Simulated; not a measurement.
# Cd3Cu: a trial structure relaxed

Where does Cd3Cu go from the start given, Cu3Au (L1_2) type (Pm-3m, No. 221)?

Program: an electronic-structure code. Level of theory: DFT PBE, scalar-relativistic, plane waves, PAW. These are calculated values, not measurements.

### 1 The system as given

It takes space group Pm-3m (No. 221, cubic). The conventional cell has a = 4.352 Å, b = 4.352 Å, c = 4.352 Å, α = 90.00°, β = 90.00°, γ = 90.00°. Around Cd (site symmetry 4/mmm) lie 8 Cd at 3.08 Å and 4 Cu at 3.08 Å. Cu (site symmetry m-3m) has 12 Cd at 3.08 Å as nearest neighbours.

Structure file:

```
CELL_PARAMETERS angstrom
4.35231 0.00000 0.00000
0.00000 4.35231 0.00000
0.00000 0.00000 4.35231
ATOMIC_POSITIONS crystal
Cd 0.00000 0.50000 0.50000
Cd 0.50000 0.00000 0.50000
Cd 0.50000 0.50000 0.00000
Cu 0.00000 0.00000 0.00000
```

### 2 Quick check of gap, pressure and forces

File input.yaml:

```yaml
crystal:
  lattice:
    - [4.3523064286, 0.0, 0.0]
    - [0.0, 4.3523064286, 0.0]
    - [0.0, 0.0, 4.3523064286]
  atoms:
    - { symbol: Cd, position: [0.0, 0.5, 0.5] }
    - { symbol: Cd, position: [0.5, 0.0, 0.5] }
    - { symbol: Cd, position: [0.5, 0.5, 0.0] }
    - { symbol: Cu, position: [0.0, 0.0, 0.0] }
basis:
  ecutwfc: 420
kpoints:
  mp_grid: { grid: [4, 4, 4] }
hamiltonian:
  xc: pbe
scf:
  occupations: { method: gaussian, width: 0.1 }
  lower_state_search: "off"
output:
  forces: true
  stress: true
  eigenvalues: true
```

Launch:

```sh
> dft run input.yaml --threads 1 --pin off --max-ram 2560MiB --backend cpu --events-out ev --progress --plain --runs-dir out
```

What it wrote:

```text
[... 33 lines left out ...]
SCF 1 converged in 8 iterations: F = -31388.032450 eV  dr2 = 9.28e-9
SCF converged after 8 iterations
Free energy (F): -31388.032450 eV
Harris-Foulkes:  -31388.032450 eV  (|F-HF|=2.47e-9)
Internal energy: -31388.019606 eV  (E = F + TS)
E sigma→0 (E₀):  -31388.026028 eV
Entropy (-TS):   -0.012844 eV (-3.211 meV/atom)
Fermi energy:    13.523403 eV
--- Per-component energies (eV) ---
  E_band       = -1651.928771
  E_kinetic    = 1810.712825
  E_local      = -13545.544913  (includes V_loc(G=0)·N_el)
  E_nonlocal   = 494.153755
  E_hartree    = 6223.487890
  E_xc         = -617.896599
  E_vxc        = -777.959591  (∫ρ·V_xc dr)
  E_paw        = -13916.374012  (= ΣΔE_a)
  E_vpaw       = -2080.262979  (= ΣTr[D̂ρ^β])
  E_aug_tail   = 0.000261  (compensation charges beyond the density's cutoff)
  E_ewald      = -11836.558814
  E_smearing   = -0.012844  (= −TS)
  E_closure    = 0.000000  (closes the sum)
  Σ components = -31388.032450   (vs F -31388.032450, Δ=0.00e0)
--- Forces (eV/Å), atoms counted from 1 ---
  atom   1  Cd     0.00000000    -0.00000000     0.00000000
  atom   2  Cd     0.00000000    -0.00000000     0.00000000
  atom   3  Cd    -0.00000000    -0.00000000     0.00000000
  atom   4  Cu    -0.00000000    -0.00000000     0.00000000
  max |Σ_I F_I| component: 2.14e-28 eV/Å
--- Stress (GPa, compression-positive) ---
       -4.051494       0.000000       0.000000
        0.000000      -4.051494       0.000000
        0.000000       0.000000      -4.051494
  P = ⅓ Tr σ = -4.0515 GPa (-40.515 kbar)
--- Band table (eV; the first three rows and the last of 10) ---
  k-point 0: bands = ["-98.7825", "-89.3040", "-89.3005", "-89.3005", "-56.1716", "-56.1716", "-56.1716", "-50.3741", "-50.3741", "-50.3741", "-50.3416", "-50.3416", "-50.3416", "-50.3373", "-50.3373", "-50.3373", "3.8608", "4.0546", "4.0546", "4.0546", "4.3584", "4.3584", "4.9393", "4.9393", "4.9393", "5.1611", "5.1932", "5.1932", "5.4437", "5.5428", "5.5428", "5.5428", "10.9219", "10.9219", "11.1523", "11.1523", "11.1523", "13.2839", "13.2839", "13.2839", "15.7293", "15.7293", "15.8896", "20.9347", "20.9347", "20.9347", "21.2017", "21.2017"]
  k-point 1: bands = ["-98.7825", "-89.3036", "-89.3009", "-89.3005", "-56.1716", "-56.1716", "-56.1716", "-50.3725", "-50.3725", "-50.3708", "-50.3422", "-50.3422", "-50.3416", "-50.3407", "-50.3384", "-50.3384", "4.0280", "4.0987", "4.2125", "4.2125", "4.3986", "4.5086", "4.8924", "4.9202", "4.9202", "5.0383", "5.1962", "5.2852", "5.2852", "5.3338", "5.5429", "5.7318", "10.1091", "10.9231", "11.0103", "11.0103", "11.1472", "11.2754", "14.1729", "14.1729", "15.9506", "16.0705", "19.0588", "19.0588", "19.2956", "19.4221", "19.5607", "21.8305"]
  k-point 2: bands = ["-98.7825", "-89.3028", "-89.3016", "-89.3005", "-56.1716", "-56.1716", "-56.1716", "-50.3705", "-50.3705", "-50.3665", "-50.3453", "-50.3434", "-50.3434", "-50.3417", "-50.3392", "-50.3392", "4.1488", "4.2561", "4.4689", "4.5547", "4.5547", "4.7346", "4.7356", "4.7356", "4.7868", "4.8395", "5.0158", "5.0158", "5.1224", "5.2254", "5.5431", "7.3339", "7.5797", "10.9070", "10.9070", "10.9243", "11.1404", "11.1421", "16.1430", "16.1430", "16.3624", "16.4667", "16.4667", "16.5175", "17.9976", "18.0621", "23.8286", "23.8286"]
  k-point 9: bands = ["-98.7825", "-89.3016", "-89.3016", "-89.3016", "-56.1717", "-56.1717", "-56.1717", "-50.3913", "-50.3558", "-50.3558", "-50.3558", "-50.3540", "-50.3540", "-50.3311", "-50.3311", "-50.3311", "4.1236", "4.1803", "4.1803", "4.1803", "4.5416", "4.5416", "4.5416", "4.9691", "4.9691", "4.9691", "5.0829", "5.0829", "5.4493", "5.4493", "5.4493", "10.5782", "10.5782", "10.5782", "11.1787", "11.1787", "11.3062", "11.8448", "11.8448", "11.8448", "13.1426", "13.1426", "13.1426", "13.5169", "26.5208", "26.5208", "26.5208", "26.7398"]
```

Run time: 2.1 s. Hardware: 1 thread of Arm Neoverse V2, shared host; peak memory 0.33 GiB.

From the probe: pressure -4.1 GPa, largest force 0.00 eV/Å, gap on this mesh none (metal). Stress or forces are large, so a loose relaxation on a coarse mesh comes first.

### 3 Coarse relaxation

input.yaml: that of step 2 with these lines changed.

```diff
@@ -23 +23,6 @@
   eigenvalues: true
+relax:
+  adjacent_minimum: "off"
+  f_tol: 0.04
+  max_steps: 70
+  cell: { stress_tol: 0.4 }
```

Launch:

```sh
> dft run input.yaml --threads 1 --pin off --max-ram 2560MiB --backend cpu --events-out ev --progress --plain --runs-dir out
```

What it wrote:

```text
Warning: RAYON_NUM_THREADS=1 ignored (pool sized by the plan → 1); use --threads N
Engine: dft, aarch64-unknown-linux-gnu
Pseudopotentials: kind: paw
Pseudopotential: Cd, paw, valence charge 20, recommended cutoff 420 eV (normal), Cd.paw
Pseudopotential: Cu, paw, valence charge 19, recommended cutoff 420 eV (normal), Cu.paw
Functional definition: PBE
  parameter kappa = 0.804
  parameter beta = 0.06672455060314922
  exchange = pbe_x(kappa = kappa, mu = beta*pi^2/3)
  correlation = pbe_c(beta = beta)
Crystal: 4 atoms, lattice volume = 82.444 Å³
Basis set: ecut = 420 eV, 1575 PW (Γ), exchange–correlation on 60×60×60 points (8 copies of the dense FFT grid, shifted against one another)
Bands: 48, of which v1, the nominal top of the filled ones, is band 40 counted from 1 (39 counted from 0)
Symmetry: 48 space group operations
Space group: Pm-3m (ITA 221), of the structure as read, at distance tolerance 4.4e-5 Å
k-points: 10 of 64
Non-local potential: Cd, projectors of the file, l = 0: 3, l = 1: 2, l = 2: 2, l = 3: 1
Non-local potential: Cu, projectors of the file, l = 0: 3, l = 1: 2, l = 2: 3, l = 3: 1
PAW form: soft (Blöchl's): semilocal exchange-correlation on the pseudo side does not see the compensation charge
PAW one-centre angular grid: Cd, 590 points (default); XC on 64 Gauss nodes
PAW one-centre angular grid: Cu, 590 points (default); XC on 64 Gauss nodes
Initial density: superposition of atomic densities (neutral atoms: chi_scale 0, normalization atom), corrected by the library's trained network
Initial wavefunctions: pseudopotential atomic-orbital guess
Functional: x = pbe(κ = 0.804, μ = 0.2195149727645171), c = pbe(β = 0.06672455060314922)
SCF iter   1: F=—  HF=-31388.034003 eV  |F-HF|=—  |Δ(HF+E_count)|=         —  Δρ=3.11e-3  dr2=1.15e-2  ethr=1.77e-3  ⟨swp⟩=7.3  Hψ=1691  notcnv=0  defer=2
preconditioner: auto → Kerker (q_TF=auto, 2.709 Å⁻¹)  [metal: Δε(μ)=0.015 eV  Ē_g=11.929 eV  σ=0.100 eV  W_gap=0.08  n_scr=26 (ndim 8)  ℏωp=28.0 eV  f_vac=0.000  D(μ)=2.70/eV (n_scr^D=18)]
SCF iter   2: F=—  HF=-31388.033494 eV  |F-HF|=—  |Δ(HF+E_count)|=   5.10e-4  Δρ=1.23e-3  dr2=3.82e-3  ethr=1.46e-5  ⟨swp⟩=1.9  Hψ=616  notcnv=0  defer=2
SCF iter   3: F=—  HF=-31388.032763 eV  |F-HF|=—  |Δ(HF+E_count)|=   7.31e-4  Δρ=1.07e-3  dr2=1.54e-3  ethr=4.84e-6  ⟨swp⟩=2.0  Hψ=517  notcnv=0  defer=2
SCF iter   4: F=—  HF=-31388.032487 eV  |F-HF|=—  |Δ(HF+E_count)|=   2.76e-4  Δρ=2.98e-4  dr2=8.59e-5  ethr=1.95e-6  ⟨swp⟩=2.0  Hψ=519  notcnv=0  defer=2
SCF iter   5: F=—  HF=-31388.032448 eV  |F-HF|=—  |Δ(HF+E_count)|=   3.94e-5  Δρ=6.44e-5  dr2=5.75e-6  ethr=1.09e-7  ⟨swp⟩=2.0  Hψ=527  notcnv=0  defer=2
SCF iter   6: F=—  HF=-31388.032450 eV  |F-HF|=—  |Δ(HF+E_count)|=   2.27e-6  Δρ=2.61e-5  dr2=8.42e-7  ethr=7.27e-9  ⟨swp⟩=2.1  Hψ=690  notcnv=0  defer=2
SCF iter   7: F=—  HF=-31388.032450 eV  |F-HF|=—  |Δ(HF+E_count)|=   6.48e-8  Δρ=1.30e-5  dr2=1.72e-7  ethr=1.07e-9  ⟨swp⟩=2.1  Hψ=782  notcnv=0  defer=2
SCF iter   8: F=-31388.032450 eV  HF=-31388.032450 eV  |F-HF|=2.47e-9  |Δ(HF+E_count)|=   1.56e-8  Δρ=2.97e-6  dr2=9.28e-9  ethr=1.27e-10  ⟨swp⟩=8.1  Hψ=1764  notcnv=0
SCF 1 converged in 8 iterations: F = -31388.032450 eV  dr2 = 9.28e-9
relax step   1: F+E_penalty+E_count = -31388.03245016 eV  Δ(F+E_penalty+E_count) = +0.000e0 eV  max|allowed force component| = 7.054e-29 eV/Å  Δτ_max = 0.0000 Å  P = -4.051 GPa  Ω = 82.444 Å³  (8 SCF iters, dr2 threshold 1.00e-7 eV, accepted)
Crystal: 4 atoms, lattice volume = 74.867 Å³
Basis set: ecut = 420 eV, 1419 PW (Γ), exchange–correlation on 60×60×60 points (8 copies of the dense FFT grid, shifted against one another)
Initial density: handed on by an earlier stage of this run
Initial wavefunctions: those handed on with the density
iter 1 solved again at ethr=2.44e-4 eV; its pass at ethr=3.10e-3 eV (dr2=1.93e-1 eV) is discarded
SCF iter   1: F=—  HF=-31388.142002 eV  |F-HF|=—  |Δ(HF+E_count)|=         —  Δρ=1.82e-2  dr2=1.94e-1  ethr=2.44e-4  ⟨swp⟩=1.3  Hψ=2063  notcnv=0
preconditioner: auto → Resta (q_TF=auto, 2.753 Å⁻¹)  ε∞=6.6  [insulator: Δε(μ)=0.262 eV  Ē_g=12.454 eV  σ=0.100 eV  W_gap=0.51  n_scr=26 (ndim 8)  ℏωp=29.4 eV  f_vac=0.000  D(μ)=2.36/eV (n_scr^D=18)  ε∞_Penn≈6.6]
SCF iter   2: F=—  HF=-31388.114844 eV  |F-HF|=—  |Δ(HF+E_count)|=   2.72e-2  Δρ=3.92e-3  dr2=1.49e-2  ethr=2.44e-4  ⟨swp⟩=2.0  Hψ=610  notcnv=0
SCF iter   3: F=—  HF=-31388.111019 eV  |F-HF|=—  |Δ(HF+E_count)|=   3.82e-3  Δρ=2.46e-3  dr2=5.43e-3  ethr=1.88e-5  ⟨swp⟩=2.0  Hψ=610  notcnv=0  defer=1
SCF iter   4: F=—  HF=-31388.110318 eV  |F-HF|=—  |Δ(HF+E_count)|=   7.01e-4  Δρ=4.71e-4  dr2=1.63e-4  ethr=6.88e-6  ⟨swp⟩=2.0  Hψ=512  notcnv=0  defer=1
SCF iter   5: F=—  HF=-31388.110471 eV  |F-HF|=—  |Δ(HF+E_count)|=   1.54e-4  Δρ=1.86e-4  dr2=1.43e-5  ethr=2.06e-7  ⟨swp⟩=2.0  Hψ=850  notcnv=0  defer=1
SCF iter   6: F=—  HF=-31388.110468 eV  |F-HF|=—  |Δ(HF+E_count)|=   3.29e-6  Δρ=3.58e-5  dr2=8.20e-7  ethr=1.82e-8  ⟨swp⟩=2.0  Hψ=783  notcnv=0  defer=1
SCF iter   7: F=-31388.110469 eV  HF=-31388.110469 eV  |F-HF|=3.79e-9  |Δ(HF+E_count)|=   6.82e-7  Δρ=9.55e-6  dr2=6.75e-8  ethr=5.06e-10  ⟨swp⟩=7.1  Hψ=1771  notcnv=0
SCF 2 converged in 7 iterations: F = -31388.110469 eV  dr2 = 6.75e-8
relax step   2: F+E_penalty+E_count = -31388.11046866 eV  Δ(F+E_penalty+E_count) = -7.802e-2 eV  max|allowed force component| = 1.032e-29 eV/Å  Δτ_max = 0.0000 Å  P = +1.487 GPa  Ω = 74.867 Å³  energy of the carried Pulay correction = +3.264e-3 eV  (7 SCF iters, dr2 threshold 4.00e-7 eV, accepted)
Crystal: 4 atoms, lattice volume = 76.760 Å³
Basis set: ecut = 420 eV, 1503 PW (Γ), exchange–correlation on 60×60×60 points (8 copies of the dense FFT grid, shifted against one another)
iter 1 solved again at ethr=1.67e-5 eV; its pass at ethr=3.10e-3 eV (dr2=1.32e-2 eV) is discarded
SCF iter   1: F=—  HF=-31388.119474 eV  |F-HF|=—  |Δ(HF+E_count)|=         —  Δρ=4.77e-3  dr2=1.33e-2  ethr=1.67e-5  ⟨swp⟩=1.2  Hψ=2048  notcnv=0
preconditioner: auto → Resta (q_TF=auto, 2.741 Å⁻¹)  ε∞=6.5  [insulator: Δε(μ)=0.206 eV  Ē_g=12.407 eV  σ=0.100 eV  W_gap=0.58  n_scr=26 (ndim 8)  ℏωp=29.1 eV  f_vac=0.000  D(μ)=2.11/eV (n_scr^D=18)  ε∞_Penn≈6.5]
SCF iter   2: F=—  HF=-31388.117348 eV  |F-HF|=—  |Δ(HF+E_count)|=   2.13e-3  Δρ=8.36e-4  dr2=6.80e-4  ethr=1.67e-5  ⟨swp⟩=2.0  Hψ=543  notcnv=0
SCF iter   3: F=—  HF=-31388.117070 eV  |F-HF|=—  |Δ(HF+E_count)|=   2.78e-4  Δρ=6.57e-4  dr2=3.72e-4  ethr=8.61e-7  ⟨swp⟩=2.1  Hψ=836  notcnv=0
SCF iter   4: F=—  HF=-31388.117095 eV  |F-HF|=—  |Δ(HF+E_count)|=   2.52e-5  Δρ=1.63e-4  dr2=1.17e-5  ethr=4.70e-7  ⟨swp⟩=2.0  Hψ=536  notcnv=0
SCF iter   5: F=—  HF=-31388.117106 eV  |F-HF|=—  |Δ(HF+E_count)|=   1.10e-5  Δρ=7.09e-5  dr2=1.96e-6  ethr=1.49e-8  ⟨swp⟩=2.0  Hψ=875  notcnv=0
SCF iter   6: F=-31388.117106 eV  HF=-31388.117106 eV  |F-HF|=7.39e-8  |Δ(HF+E_count)|=   3.63e-7  Δρ=1.18e-5  dr2=9.89e-8  ethr=5.06e-10  ⟨swp⟩=5.7  Hψ=1875  notcnv=0
SCF 3 converged in 6 iterations: F = -31388.117106 eV  dr2 = 9.89e-8
relax step   3: F+E_penalty+E_count = -31388.11710606 eV  Δ(F+E_penalty+E_count) = -6.637e-3 eV  max|allowed force component| = 8.743e-29 eV/Å  Δτ_max = 0.0000 Å  P = -0.204 GPa  Ω = 76.760 Å³  energy of the carried Pulay correction = +2.420e-3 eV  (6 SCF iters, dr2 threshold 4.00e-7 eV, accepted)
Initial wavefunctions: pseudopotential atomic-orbital guess (no wavefunctions were taken with the density)
iter 1 solved again at ethr=1.02e-8 eV; its pass at ethr=3.10e-3 eV (dr2=8.06e-6 eV) is discarded
SCF iter   1: F=—  HF=-31388.114343 eV  |F-HF|=—  |Δ(HF+E_count)|=         —  Δρ=2.10e-4  dr2=5.53e-6  ethr=1.02e-8  ⟨swp⟩=3.4  Hψ=3018  notcnv=0
preconditioner: auto → Resta (q_TF=auto, 2.741 Å⁻¹)  ε∞=6.5  [insulator: Δε(μ)=0.209 eV  Ē_g=12.380 eV  σ=0.100 eV  W_gap=0.59  n_scr=26 (ndim 8)  ℏωp=29.1 eV  f_vac=0.000  D(μ)=2.14/eV (n_scr^D=18)  ε∞_Penn≈6.5]
SCF iter   2: F=—  HF=-31388.114391 eV  |F-HF|=—  |Δ(HF+E_count)|=   4.82e-5  Δρ=1.14e-4  dr2=2.73e-6  ethr=7.00e-9  ⟨swp⟩=2.0  Hψ=832  notcnv=0
SCF iter   3: F=—  HF=-31388.114393 eV  |F-HF|=—  |Δ(HF+E_count)|=   1.18e-6  Δρ=3.32e-5  dr2=1.79e-7  ethr=3.46e-9  ⟨swp⟩=2.0  Hψ=539  notcnv=0
SCF iter   4: F=—  HF=-31388.114393 eV  |F-HF|=—  |Δ(HF+E_count)|=   5.66e-8  Δρ=7.90e-6  dr2=1.72e-8  ethr=2.26e-10  ⟨swp⟩=2.0  Hψ=878  notcnv=0
SCF iter   5: F=—  HF=-31388.114393 eV  |F-HF|=—  |Δ(HF+E_count)|=   5.17e-9  Δρ=3.29e-6  dr2=3.88e-9  ethr=2.18e-11  ⟨swp⟩=2.0  Hψ=873  notcnv=0
SCF iter   6: F=-31388.114393 eV  HF=-31388.114393 eV  |F-HF|=5.31e-10  |Δ(HF+E_count)|=   1.78e-9  Δρ=7.46e-7  dr2=3.36e-10  ethr=3.24e-12  ⟨swp⟩=3.8  Hψ=1351  notcnv=0
SCF 4 converged in 6 iterations: F = -31388.114393 eV  dr2 = 3.36e-10
relax step   4: F+E_penalty+E_count = -31388.11439258 eV  Δ(F+E_penalty+E_count) = +2.713e-3 eV  max|allowed force component| = 1.099e-28 eV/Å  Δτ_max = 0.0000 Å  P = -0.195 GPa  Ω = 76.760 Å³  stress off target by 1.95e-1 GPa  SCF on the basis re-selected at this cell (its energy is not comparable with the rows above)  (6 SCF iters)
basis re-selected at this cell: Δ(F+E_penalty+E_count) = +2.713e-3 eV, ΔP = +0.009 GPa vs the last step (what re-selecting the basis moved, of the pressure what is left beyond the Pulay correction that the steps carried, after the strain that the cell walked since its last selection, with what the two solves' SCF thresholds leave and, on support functions, any second-order correction that the steps lacked; it is no measure of the basis error at this ecutwfc). This SCF's stress stands 1.95e-1 GPa from its target on what of the cell is left free (relax.cell.stress_tol is 4.00e-1 GPa) and its largest allowed force component is 1.10e-28 eV/Å (relax.f_tol is 4.00e-2 eV/Å): within both
SCF converged after 6 iterations
Free energy (F): -31388.114393 eV
Harris-Foulkes:  -31388.114393 eV  (|F-HF|=5.31e-10)
Internal energy: -31388.103701 eV  (E = F + TS)
E sigma→0 (E₀):  -31388.109047 eV
Entropy (-TS):   -0.010692 eV (-2.673 meV/atom)
Fermi energy:    14.773242 eV
--- Per-component energies (eV) ---
  E_band       = -1558.955294
  E_kinetic    = 1813.086658
  E_local      = -13068.494418  (includes V_loc(G=0)·N_el)
  E_nonlocal   = 492.963340
  E_hartree    = 6030.746179
  E_xc         = -619.804209
  E_vxc        = -780.605531  (∫ρ·V_xc dr)
  E_paw        = -13914.832240  (= ΣΔE_a)
  E_vpaw       = -2077.397214  (= ΣTr[D̂ρ^β])
  E_aug_tail   = 0.000306  (compensation charges beyond the density's cutoff)
  E_ewald      = -12121.769317
  E_smearing   = -0.010692  (= −TS)
  E_closure    = -0.000000  (closes the sum)
  Σ components = -31388.114393   (vs F -31388.114393, Δ=0.00e0)
--- Forces (eV/Å), atoms counted from 1 ---
  atom   1  Cd     0.00000000     0.00000000    -0.00000000
  atom   2  Cd     0.00000000     0.00000000    -0.00000000
  atom   3  Cd    -0.00000000     0.00000000    -0.00000000
  atom   4  Cu    -0.00000000     0.00000000     0.00000000
  max |Σ_I F_I| component: 9.89e-29 eV/Å
--- Stress (GPa, compression-positive) ---
       -0.195116      -0.000000       0.000000
       -0.000000      -0.195116       0.000000
        0.000000       0.000000      -0.195116
  P = ⅓ Tr σ = -0.1951 GPa (-1.951 kbar)
--- Band table (eV; the first three rows and the last of 10) ---
  k-point 0: bands = ["-97.6163", "-88.1006", "-88.0953", "-88.0953", "-55.0037", "-55.0037", "-55.0037", "-49.1766", "-49.1766", "-49.1766", "-49.1344", "-49.1344", "-49.1344", "-49.1278", "-49.1278", "-49.1278", "4.8656", "5.1167", "5.1167", "5.1167", "5.4519", "5.4519", "5.9856", "6.1444", "6.1444", "6.1444", "6.4455", "6.4455", "6.7388", "6.8509", "6.8509", "6.8509", "12.0887", "12.0887", "12.3370", "12.3370", "12.3370", "14.4594", "14.4594", "14.4594", "17.3937", "17.3937", "17.4947", "22.4943", "22.4943", "22.4943", "22.8567", "22.8567"]
  k-point 1: bands = ["-97.6163", "-88.0999", "-88.0960", "-88.0953", "-55.0037", "-55.0037", "-55.0037", "-49.1741", "-49.1741", "-49.1718", "-49.1352", "-49.1352", "-49.1345", "-49.1328", "-49.1294", "-49.1294", "5.0619", "5.1694", "5.2966", "5.2966", "5.4975", "5.6289", "6.0874", "6.1219", "6.1219", "6.2273", "6.4491", "6.5449", "6.5449", "6.6093", "6.6268", "6.8512", "11.2241", "12.0811", "12.1670", "12.1670", "12.3306", "12.4539", "15.4386", "15.4386", "17.6265", "17.6933", "20.6106", "20.6106", "20.8552", "21.0223", "21.2724", "23.4988"]
  k-point 2: bands = ["-97.6163", "-88.0989", "-88.0971", "-88.0953", "-55.0037", "-55.0037", "-55.0037", "-49.1713", "-49.1713", "-49.1653", "-49.1396", "-49.1369", "-49.1369", "-49.1346", "-49.1306", "-49.1306", "5.2297", "5.3300", "5.5726", "5.6874", "5.6874", "5.8953", "5.9013", "5.9013", "5.9533", "6.0228", "6.2366", "6.2366", "6.3595", "6.4844", "6.8514", "8.3329", "8.5356", "12.0471", "12.0471", "12.0731", "12.3086", "12.3241", "17.5646", "17.5646", "17.8810", "17.8810", "18.0949", "18.1605", "19.5038", "19.5670", "25.6454", "25.6454"]
  k-point 9: bands = ["-97.6163", "-88.0971", "-88.0971", "-88.0971", "-55.0037", "-55.0037", "-55.0037", "-49.1995", "-49.1540", "-49.1540", "-49.1540", "-49.1481", "-49.1481", "-49.1200", "-49.1200", "-49.1200", "5.1726", "5.2441", "5.2441", "5.2441", "5.6890", "5.6890", "5.6890", "6.1736", "6.1736", "6.1736", "6.3142", "6.3142", "6.7435", "6.7435", "6.7435", "11.7517", "11.7517", "11.7517", "12.3587", "12.3587", "12.3661", "12.9168", "12.9168", "12.9168", "14.6311", "14.6311", "14.6311", "14.9660", "28.3597", "28.4063", "28.4063", "28.4063"]
--- Relaxed structure (3 steps of the walk, 3 accepted, 1 SCFs on fresh bases) ---
  F+E_penalty+E_count = -31388.11439258 eV   max|allowed force component| = 1.099e-28 eV/Å   (the final SCF, on the basis selected at the relaxed cell)
  cell:  # Å, volume = 76.7603 Å³
    - [4.2499019465987615, 8.024708101613483e-34, 0.0]
    - [8.024708101613483e-34, 4.2499019465987615, 1.9259299443872356e-34]
    - [0.0, 1.9259299443872356e-34, 4.2499019465987615]
  atoms:
    - { symbol: Cd, position: [3.318809192289974e-35, 0.49999999999999994, 0.49999999999999994] }
    - { symbol: Cd, position: [0.49999999999999994, 7.663222614144031e-36, 0.49999999999999994] }
    - { symbol: Cd, position: [0.49999999999999994, 0.49999999999999994, 9.910333004759096e-36] }
    - { symbol: Cu, position: [3.6875657691663666e-36, -2.0166375300351214e-36, -6.683712956705247e-36] }
```

Run time: 9 s. Hardware: 1 thread of Arm Neoverse V2, shared host; peak memory 0.35 GiB.

Relaxation path:

| step | energy from step 1 (eV/cell) | largest force component (eV/Å) | pressure (GPa) | volume (Å³) |
| --- | --- | --- | --- | --- |
| 1 | 0.0000 | 0.0000 | -4.05 | 82.44 |
| 2 | -0.0780 | 0.0000 | 1.49 | 74.87 |
| 3 | -0.0847 | 0.0000 | -0.20 | 76.76 |
| 4 | -0.0819 | 0.0000 | -0.20 | 76.76 |

Step 1 is the start. Step 4 repeats the geometry before it on a plane-wave basis chosen anew for that cell, so its energy need not be comparable with the rows above.

|  | before | after | change |
| --- | --- | --- | --- |
| a (Å) | 4.352 | 4.250 | -2.4 % |
| b (Å) | 4.352 | 4.250 | -2.4 % |
| c (Å) | 4.352 | 4.250 | -2.4 % |
| volume (Å³/atom) | 20.61 | 19.19 | -6.9 % |
| shortest distance (Å) | 3.078 | 3.005 | -2.4 % |
| space group (0.01 Å) | Pm-3m | Pm-3m | same |

Forces and stress were held to the start's 48 operations: a distortion of lower symmetry was not tested.

[end of part 1 of 2]
